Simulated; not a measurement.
# CdAs: one candidate structure, part 4 of 4

Aim: relax CdAs from this start, HCl type (Cmc2_1, No. 36), and see where it ends.

DFT PBE, scalar-relativistic, plane waves, PAW.

### Step 5. Relaxing cell and atoms

File input.yaml:

```yaml
crystal:
  lattice:
    - [-1.7977459428, 1.7977459428, 3.8933924641]
    - [1.7977459428, -1.7977459428, 3.8933924641]
    - [1.7977459428, 1.7977459428, -3.8933924641]
  atoms:
    - { symbol: Cd, position: [0.4941944559, 0.4941944559, 0.0] }
    - { symbol: As, position: [0.8358055441, 0.8358055441, 0.0] }
basis:
  ecutwfc: 420
kpoints:
  mp_grid: { grid: [22, 22, 22] }
hamiltonian:
  xc: pbe
scf:
  occupations: { method: gaussian, width: 0.1 }
output:
  forces: true
  stress: true
  eigenvalues: true
relax:
  adjacent_minimum: "off"
  f_tol: 0.01
  max_steps: 80
  cell: { stress_tol: 0.05 }
```

Launch:

```console
$ dft run input.yaml --threads 1 --pin off --max-ram 2560MiB --backend cpu --events-out ev --progress --plain --runs-dir out
```

The program printed:

```text
Warning: RAYON_NUM_THREADS=1 ignored (pool sized by the plan → 1); use --threads N
Engine: dft, x86_64-unknown-linux-gnu
Pseudopotentials: kind: paw
Pseudopotential: Cd, paw, valence charge 20, recommended cutoff 420 eV (normal), Cd.paw
Pseudopotential: As, paw, valence charge 15, recommended cutoff 420 eV (normal), As.paw
Functional definition: PBE
  parameter kappa = 0.804
  parameter beta = 0.06672455060314922
  exchange = pbe_x(kappa = kappa, mu = beta*pi^2/3)
  correlation = pbe_c(beta = beta)
Crystal: 2 atoms, lattice volume = 50.332 Å³
Basis set: ecut = 420 eV, 993 PW (Γ), exchange–correlation on 64×64×64 points (8 copies of the dense FFT grid, shifted against one another)
Bands: 22, of which v1, the nominal top of the filled ones, is band 18 counted from 1 (17 counted from 0)
Symmetry: 8 space group operations
Space group: I4mm (ITA 107), of the structure as read, at distance tolerance 3.7e-5 Å
k-points: 834 of 10648 (time reversal used)
Non-local potential: Cd, projectors of the file, l = 0: 3, l = 1: 2, l = 2: 2, l = 3: 1
Non-local potential: As, projectors of the file, l = 0: 2, l = 1: 2, l = 2: 3, l = 3: 1
PAW form: soft (Blöchl's): semilocal exchange-correlation on the pseudo side does not see the compensation charge
PAW one-centre angular grid: Cd, 590 points (default); XC on 64 Gauss nodes
PAW one-centre angular grid: As, 590 points (default); XC on 64 Gauss nodes
Initial density: superposition of atomic densities (neutral atoms: chi_scale 0, normalization atom), corrected by the library's trained network
Initial wavefunctions: pseudopotential atomic-orbital guess
Functional: x = pbe(κ = 0.804, μ = 0.2195149727645171), c = pbe(β = 0.06672455060314922)
SCF iter   1: F=—  HF=-13110.385181 eV  |F-HF|=—  |Δ(HF+E_count)|=         —  Δρ=1.63e-3  dr2=2.39e-3  ethr=1.77e-3  ⟨swp⟩=5.7  Hψ=76070  notcnv=0
preconditioner: auto → LDOS  [metal: Δε(μ)=0.006 eV  Ē_g=11.939 eV  σ=0.100 eV  W_gap=0.04  n_scr=14 (ndim 8)  ℏωp=21.6 eV  f_vac=0.079  D(μ)=0.77/eV (n_scr^D=2)  β→1.0]
SCF iter   2: F=—  HF=-13110.386101 eV  |F-HF|=—  |Δ(HF+E_count)|=   9.20e-4  Δρ=1.13e-3  dr2=9.33e-4  ethr=6.84e-6  ⟨swp⟩=2.0  Hψ=32203  notcnv=0
SCF iter   3: F=—  HF=-13110.385826 eV  |F-HF|=—  |Δ(HF+E_count)|=   2.75e-4  Δρ=3.19e-4  dr2=6.31e-5  ethr=2.67e-6  ⟨swp⟩=2.0  Hψ=25127  notcnv=0
SCF iter   4: F=—  HF=-13110.385828 eV  |F-HF|=—  |Δ(HF+E_count)|=   2.06e-6  Δρ=6.51e-5  dr2=2.55e-6  ethr=1.80e-7  ⟨swp⟩=2.0  Hψ=24878  notcnv=0
SCF iter   5: F=—  HF=-13110.385828 eV  |F-HF|=—  |Δ(HF+E_count)|=   6.70e-7  Δρ=3.29e-5  dr2=3.72e-7  ethr=7.30e-9  ⟨swp⟩=2.0  Hψ=30301  notcnv=0
SCF iter   6: F=-13110.385828 eV  HF=-13110.385828 eV  |F-HF|=3.20e-9  |Δ(HF+E_count)|=   5.61e-8  Δρ=5.73e-6  dr2=1.21e-8  ethr=2.86e-10  ⟨swp⟩=5.7  Hψ=78057  notcnv=0
SCF 1 converged in 6 iterations: F = -13110.385828 eV  dr2 = 1.21e-8
relax step   1: F+E_penalty+E_count = -13110.38582822 eV  Δ(F+E_penalty+E_count) = +0.000e0 eV  max|allowed force component| = 1.851e-2 eV/Å  Δτ_max = 0.0000 Å  P = -0.006 GPa  Ω = 50.332 Å³  (6 SCF iters, dr2 threshold 1.00e-7 eV, accepted)
Crystal: 2 atoms, lattice volume = 50.288 Å³
Basis set: ecut = 420 eV, 989 PW (Γ), exchange–correlation on 64×64×64 points (8 copies of the dense FFT grid, shifted against one another)
Initial density: handed on by an earlier stage of this run
Initial wavefunctions: those handed on with the density
iter 1 solved again at ethr=2.77e-7 eV; its pass at ethr=3.10e-3 eV (dr2=9.70e-5 eV) is discarded
SCF iter   1: F=—  HF=-13110.386102 eV  |F-HF|=—  |Δ(HF+E_count)|=         —  Δρ=5.03e-4  dr2=9.05e-5  ethr=2.77e-7  ⟨swp⟩=2.4  Hψ=95783  notcnv=0
preconditioner: auto → LDOS  [metal: Δε(μ)=0.005 eV  Ē_g=11.938 eV  σ=0.100 eV  W_gap=0.03  n_scr=14 (ndim 8)  ℏωp=21.6 eV  f_vac=0.077  D(μ)=0.76/eV (n_scr^D=2)  β→1.0]
SCF iter   2: F=—  HF=-13110.386090 eV  |F-HF|=—  |Δ(HF+E_count)|=   1.13e-5  Δρ=2.21e-4  dr2=2.87e-5  ethr=2.59e-7  ⟨swp⟩=2.0  Hψ=29649  notcnv=0
SCF iter   3: F=—  HF=-13110.386083 eV  |F-HF|=—  |Δ(HF+E_count)|=   7.80e-6  Δρ=3.35e-5  dr2=4.14e-7  ethr=8.21e-8  ⟨swp⟩=2.0  Hψ=27940  notcnv=0
SCF iter   4: F=—  HF=-13110.386083 eV  |F-HF|=—  |Δ(HF+E_count)|=   3.98e-8  Δρ=1.22e-5  dr2=5.12e-8  ethr=1.07e-10  ⟨swp⟩=5.4  Hψ=81385  notcnv=0
SCF iter   5: F=-13110.386083 eV  HF=-13110.386083 eV  |F-HF|=3.61e-9  |Δ(HF+E_count)|=   8.72e-9  Δρ=4.11e-6  dr2=6.21e-9  ethr=1.07e-10  ⟨swp⟩=4.0  Hψ=58706  notcnv=0
SCF 2 converged in 5 iterations: F = -13110.386083 eV  dr2 = 6.21e-9
relax step   2: F+E_penalty+E_count = -13110.38608259 eV  Δ(F+E_penalty+E_count) = -2.544e-4 eV  max|allowed force component| = 2.971e-3 eV/Å  Δτ_max = 0.0057 Å  P = +0.014 GPa  Ω = 50.288 Å³  energy of the carried Pulay correction = +1.134e-5 eV  (5 SCF iters, dr2 threshold 3.73e-8 eV, accepted)
Crystal: 2 atoms, lattice volume = 50.295 Å³
iter 1 solved again at ethr=6.44e-9 eV; its pass at ethr=3.10e-3 eV (dr2=2.25e-6 eV) is discarded
SCF iter   1: F=—  HF=-13110.386092 eV  |F-HF|=—  |Δ(HF+E_count)|=         —  Δρ=6.53e-5  dr2=1.88e-6  ethr=6.44e-9  ⟨swp⟩=2.7  Hψ=95407  notcnv=0
preconditioner: auto → LDOS  [metal: Δε(μ)=0.005 eV  Ē_g=11.937 eV  σ=0.100 eV  W_gap=0.03  n_scr=14 (ndim 8)  ℏωp=21.6 eV  f_vac=0.077  D(μ)=0.76/eV (n_scr^D=2)  β→1.0]
SCF iter   2: F=—  HF=-13110.386091 eV  |F-HF|=—  |Δ(HF+E_count)|=   5.78e-7  Δρ=3.16e-5  dr2=6.82e-7  ethr=5.38e-9  ⟨swp⟩=2.0  Hψ=29648  notcnv=0
SCF iter   3: F=—  HF=-13110.386091 eV  |F-HF|=—  |Δ(HF+E_count)|=   2.39e-7  Δρ=8.91e-6  dr2=3.60e-8  ethr=1.95e-9  ⟨swp⟩=2.0  Hψ=27960  notcnv=0
SCF iter   4: F=-13110.386091 eV  HF=-13110.386091 eV  |F-HF|=1.11e-9  |Δ(HF+E_count)|=   8.49e-9  Δρ=2.34e-6  dr2=2.12e-9  ethr=3.49e-11  ⟨swp⟩=4.0  Hψ=62786  notcnv=0
SCF 3 converged in 4 iterations: F = -13110.386091 eV  dr2 = 2.12e-9
relax step   3: F+E_penalty+E_count = -13110.38609079 eV  Δ(F+E_penalty+E_count) = -8.200e-6 eV  max|allowed force component| = 2.605e-5 eV/Å  Δτ_max = 0.0006 Å  P = +0.001 GPa  Ω = 50.295 Å³  energy of the carried Pulay correction = +9.564e-6 eV  (4 SCF iters, dr2 threshold 1.22e-8 eV, accepted)
Initial wavefunctions: pseudopotential atomic-orbital guess (no wavefunctions were taken with the density)
iter 1 solved again at ethr=2.26e-8 eV; its pass at ethr=3.10e-3 eV (dr2=7.90e-6 eV) is discarded
SCF iter   1: F=—  HF=-13110.386070 eV  |F-HF|=—  |Δ(HF+E_count)|=         —  Δρ=8.26e-6  dr2=6.80e-9  ethr=2.26e-8  ⟨swp⟩=3.0  Hψ=123882  notcnv=0
preconditioner: auto → LDOS  [metal: Δε(μ)=0.005 eV  Ē_g=11.936 eV  σ=0.100 eV  W_gap=0.03  n_scr=14 (ndim 8)  ℏωp=21.6 eV  f_vac=0.077  D(μ)=0.76/eV (n_scr^D=2)  β→1.0]
SCF iter   2: F=—  HF=-13110.386083 eV  |F-HF|=—  |Δ(HF+E_count)|=   1.21e-5  Δρ=1.77e-6  dr2=1.18e-9  ethr=1.94e-11  ⟨swp⟩=2.0  Hψ=32993  notcnv=0
SCF iter   3: F=—  HF=-13110.386083 eV  |F-HF|=—  |Δ(HF+E_count)|=  3.27e-10  Δρ=9.97e-7  dr2=3.54e-10  ethr=3.38e-12  ⟨swp⟩=2.0  Hψ=32931  notcnv=0
SCF iter   4: F=-13110.386083 eV  HF=-13110.386083 eV  |F-HF|=9.09e-12  |Δ(HF+E_count)|=  1.15e-10  Δρ=1.82e-7  dr2=1.24e-11  ethr=1.00e-12  ⟨swp⟩=3.6  Hψ=87102  notcnv=0
SCF 4 converged in 4 iterations: F = -13110.386083 eV  dr2 = 1.24e-11
relax step   4: F+E_penalty+E_count = -13110.38608252 eV  Δ(F+E_penalty+E_count) = +8.269e-6 eV  max|allowed force component| = 2.557e-5 eV/Å  Δτ_max = 0.0000 Å  P = +0.001 GPa  Ω = 50.295 Å³  stress off target by 2.28e-3 GPa  SCF on the basis re-selected at this cell (its energy is not comparable with the rows above)  (4 SCF iters)
basis re-selected at this cell: Δ(F+E_penalty+E_count) = +8.269e-6 eV, ΔP = +0.000 GPa vs the last step (what re-selecting the basis moved, of the pressure what is left beyond the Pulay correction that the steps carried, after the strain that the cell walked since its last selection, with what the two solves' SCF thresholds leave and, on support functions, any second-order correction that the steps lacked; it is no measure of the basis error at this ecutwfc). This SCF's stress stands 2.28e-3 GPa from its target on what of the cell is left free (relax.cell.stress_tol is 5.00e-2 GPa) and its largest allowed force component is 2.56e-5 eV/Å (relax.f_tol is 1.00e-2 eV/Å): within both
SCF converged after 4 iterations
Free energy (F): -13110.386083 eV
Harris-Foulkes:  -13110.386083 eV  (|F-HF|=9.09e-12)
Internal energy: -13110.382300 eV  (E = F + TS)
E sigma→0 (E₀):  -13110.384191 eV
Entropy (-TS):   -0.003782 eV (-1.891 meV/atom)
Fermi energy:    9.700786 eV
--- Per-component energies (eV) ---
  E_band       = -717.109820
  E_kinetic    = 606.336185
  E_local      = -5285.658642  (includes V_loc(G=0)·N_el)
  E_nonlocal   = -638.056872
  E_hartree    = 2603.362026
  E_xc         = -255.413517
  E_vxc        = -300.119845  (∫ρ·V_xc dr)
  E_paw        = -5917.316582  (= ΣΔE_a)
  E_vpaw       = -306.334909  (= ΣTr[D̂ρ^β])
  E_aug_tail   = 0.000021  (compensation charges beyond the density's cutoff)
  E_ewald      = -4223.634919
  E_smearing   = -0.003782  (= −TS)
  E_closure    = -0.000000  (closes the sum)
  Σ components = -13110.386083   (vs F -13110.386083, Δ=0.00e0)
--- Forces (eV/Å), atoms counted from 1 ---
  atom   1  Cd     0.00000000    -0.00000000    -0.00002614
  atom   2  As    -0.00000000     0.00000000     0.00002500
  max |Σ_I F_I| component: 1.14e-6 eV/Å
--- Stress (GPa, compression-positive) ---
        0.000940       0.000000      -0.000000
        0.000000       0.000940       0.000000
       -0.000000       0.000000       0.002278
  P = ⅓ Tr σ = 0.0014 GPa (0.014 kbar)
--- Band table (eV; the first three rows and the last of 834) ---
  k-point 0: bands = ["-92.7561", "-53.8214", "-53.8214", "-53.8015", "-25.7125", "-25.7111", "-25.6352", "-25.6352", "-25.6138", "-2.0007", "0.9829", "1.0856", "1.3086", "1.3086", "1.4218", "9.1412", "9.8424", "10.6890", "10.6890", "14.4922", "16.7975", "17.1395"]
  k-point 1: bands = ["-92.7561", "-53.8214", "-53.8214", "-53.8014", "-25.7125", "-25.7110", "-25.6352", "-25.6352", "-25.6137", "-1.9690", "0.9912", "1.0932", "1.3045", "1.3115", "1.4153", "9.1136", "9.6045", "10.5849", "10.8448", "14.7238", "16.8067", "16.8551"]
  k-point 2: bands = ["-92.7561", "-53.8216", "-53.8216", "-53.8014", "-25.7126", "-25.7106", "-25.6353", "-25.6353", "-25.6136", "-1.8764", "1.0152", "1.1153", "1.2932", "1.3218", "1.3965", "8.8998", "9.2755", "10.3054", "11.1280", "15.3253", "16.2452", "16.2505"]
  k-point 833: bands = ["-92.7561", "-53.8214", "-53.8214", "-53.8016", "-25.7124", "-25.7112", "-25.6351", "-25.6351", "-25.6139", "-1.5408", "1.0664", "1.3970", "1.3970", "1.4273", "1.5400", "4.2566", "9.8010", "9.8010", "12.8472", "16.1324", "17.2751", "20.9033"]
--- Relaxed structure (3 steps of the walk, 3 accepted, 1 SCFs on fresh bases) ---
  F+E_penalty+E_count = -13110.38608252 eV   max|allowed force component| = 2.557e-5 eV/Å   (the final SCF, on the basis selected at the relaxed cell)
  cell:  # Å, volume = 50.2950 Å³
    - [-1.7933119652642862, 1.7933119652642862, 3.909784021560352]
    - [1.7933119652642862, -1.7933119652642862, 3.909784021560352]
    - [1.7933119652642862, 1.7933119652642862, -3.909784021560352]
  atoms:
    - { symbol: Cd, position: [0.4950076146674873, 0.4950076146674873, -2.9387887337524157e-33] }
    - { symbol: As, position: [0.8349923853325127, 0.8349923853325127, -9.562677536092818e-33] }
```

Wall time 11 min (1 thread of Intel Xeon at 2.50GHz (Skylake/Cascade Lake), shared host); peak memory 1.1 GiB.

The steps of the relaxation:

```
step  energy from step 1 (eV/cell)  largest force component (eV/Å)  pressure (GPa)  volume (Å³)
   1                        0.0000                          0.0185           -0.01        50.33
   2                       -0.0003                          0.0030            0.01        50.29
   3                       -0.0003                          0.0000            0.00        50.29
   4                       -0.0003                          0.0000            0.00        50.29
```

Step 1 is the start. Step 4 repeats the geometry before it on a plane-wave basis chosen anew for that cell, so its energy need not be comparable with the rows above.

Lengths and angles in the start's conventional setting:

|  | before | after | change |
| --- | --- | --- | --- |
| a (Å) | 3.595 | 3.587 | -0.2 % |
| b (Å) | 3.595 | 3.587 | -0.2 % |
| c (Å) | 7.787 | 7.820 | +0.4 % |
| volume (Å³/atom) | 25.17 | 25.15 | -0.1 % |
| shortest distance (Å) | 2.660 | 2.659 | -0.1 % |
| space group (0.01 Å) | I4mm | I4mm | same |

Forces and stress were held to the start's 8 operations: a distortion of lower symmetry was not tested.

### Step 6. A further run, with the input changed

File input.yaml:

```yaml
crystal:
  lattice:
    - [-1.7933119653, 1.7933119653, 3.9097840216]
    - [1.7933119653, -1.7933119653, 3.9097840216]
    - [1.7933119653, 1.7933119653, -3.9097840216]
  atoms:
    - { symbol: Cd, position: [0.4950076147, 0.4950076147, 0.0] }
    - { symbol: As, position: [0.8349923853, 0.8349923853, 0.0] }
basis:
  ecutwfc: 420
kpoints:
  mp_grid: { grid: [22, 22, 22] }
  KSPACING: 60
hamiltonian:
  xc: pbe
scf:
  occupations: { method: gaussian, width: 0.1 }
  max_iter: 50
output:
  forces: true
  eigenvalues: true
  stress: true
```

Launch:

```console
$ dft run input.yaml --threads 1 --pin off --max-ram 2560MiB --backend cpu --events-out ev --progress --plain --runs-dir out
```

The program printed:

```text
Error: YAML parse error: error: line 13 column 3: unknown field `KSPACING`, expected one of mp_grid, list, band_path, initial_grid, further_shifts
  --> <input>:13:3
   |
11 | kpoints:
12 |   mp_grid: { grid: [22, 22, 22] }
13 |   KSPACING: 60
   |   ^ unknown field `KSPACING`, expected one of mp_grid, list, band_path, initial_grid, further_shifts
14 | hamiltonian:
15 |   xc: pbe
   |
```

Run time: 0.05 s. Hardware: 1 thread of Intel Xeon at 2.50GHz (Skylake/Cascade Lake), shared host; peak memory 0.025 GiB.

### Step 7. Why it ended so

Nothing was computed: the input was turned down at the start. The line that matters: «line 13 column 3: unknown field `KSPACING`, expected one of mp_grid, list, band_path, initial_grid, further_shifts»

In the input, kpoints.KSPACING is 60. The key belongs to a different code's input format, or to another block.

What to do: delete kpoints.KSPACING.

### Step 8. Results

The summary covers parts 1 to 4. Changes of volume or cell count from the first structure of part 1.

Formation energies count from the elements, computed with the same settings in runs not shown here.

```
                          quantity                                                                      value
               cell (conventional)  a = 3.587 Å, b = 3.587 Å, c = 7.820 Å, α = 90.00°, β = 90.00°, γ = 90.00°
                       space group                                                             I4mm (No. 107)
                            volume                                                              25.15 Å³/atom
                   gap on the mesh                                                               none (metal)
formation energy from the elements                                                             +0.102 eV/atom
```

The structure ended in another space group than at the start: Cmc2_1 to I4mm. The formation energy of +0.10 eV/atom is positive, so the elements lie lower than this structure; another structure of the compound can lie lower. Where forces pass 15 eV/Å atoms stand far too close, the PAW spheres overlap strongly and those numbers are rough.
